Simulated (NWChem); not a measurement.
```tsv
	SMILES	formula	geometry optimised at
A	O=C1OC([SiH3])O1	C2H4O3Si	PBE0/def2-SVP
B	[NH2][Ga]([F])[F]	GaNH2F2	PBE0/def2-SVP
C	CCB(Cl)Cl	C2H5BCl2	PBE0/def2-SVP
D	[NH2][GeH3]	GeNH5	PBE-D3(BJ)/def2-SVP
```

**Question.** Rank by dipole moment, lowest first, as NWChem gives it at PBE0/6-31G*. Flexible species stand in one conformer each, which need not be the lowest.

**Answer.** D (1.40 D), C (1.70 D), B (3.31 D), A (3.94 D)
